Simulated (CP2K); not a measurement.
MoSe:

```
Mo Se
1.0
     4.09115    0.00000    0.00000
     2.04557    3.54304    0.00000
     2.04557    1.18101    3.34041
Mo Se
1 1
Direct
  0.00000 0.00000 0.00000
  0.50000 0.50000 0.50000
```

The cell was built by a generator and needn't be a form met in nature.

| Quantity | Value |
| --- | --- |
| Program | CP2K 2026.2 |
| Task | relaxation of cell and atoms |
| Functional | PBE |
| Dispersion | D3(BJ) |
| Potentials or basis | POTENTIAL_UZH Mo GTH-PBE-q14, Se GTH-PBE-q6; DZVP-MOLOPT-PBE-GTH basis |
| Density cutoff | 6123 eV |
| k mesh | 6 × 6 × 6 |
| Occupations | fermi-dirac, width 0.05 eV |
| Spin | no spin polarisation |

At the start: pressure -22.5 GPa; volume 24.21 Å³/atom.

Q: Where does the relaxation end?

A: Over 8 steps the energy falls by 552.0 meV/atom and the volume is 17.41 Å³/atom (-28.1 %); space group C2/m (No. 12, to 0.05 Å).

Step by step:
```
step  energy change (eV)  largest force (eV/Å)  volume (Å³)
   1              0.0000                0.0000        48.42
   2             -0.1077                0.0000        47.65
   3             -0.9018                0.0000        39.05
   4             -0.9711                0.0000        31.69
   5             -1.0949                0.0000        35.51
   6             -1.1033                0.0000        34.93
   7             -1.1040                0.0000        34.82
   8             -1.1040                0.0000        34.82
```

Final structure:
```cif
data_structure
_symmetry_space_group_name_H-M 'P 1'
_symmetry_Int_Tables_number 1
_cell_length_a 3.7585
_cell_length_b 3.7630
_cell_length_c 3.7652
_cell_angle_alpha 56.067
_cell_angle_beta 57.106
_cell_angle_gamma 57.085
_cell_volume 34.82
loop_
_atom_site_label
_atom_site_type_symbol
_atom_site_fract_x
_atom_site_fract_y
_atom_site_fract_z
_atom_site_occupancy
Mo1 Mo 0.00000 0.00000 0.00000 1
Se1 Se 0.50000 0.50000 0.50000 1
```

Caveat: the volume moved by over 15 % at a fixed basis, so the end points are rough; the basis of atomic orbitals isn't converged, which shifts pressures, moduli and gaps; the run breaks the cell's symmetry a little; pairwise dispersion overbinds metals, which lowers pressure and volume.

Run time: the PBE+D3(BJ) cell relaxation behind this (2 atoms in its input) needed 3.6 min of wall time on one thread of Intel Xeon 6975P-C (Granite Rapids). Launch command: `OMP_NUM_THREADS=1 cp2k.psmp -i mose_vcrelax.inp -o mose_vcrelax.out`. The host was shared with other jobs.
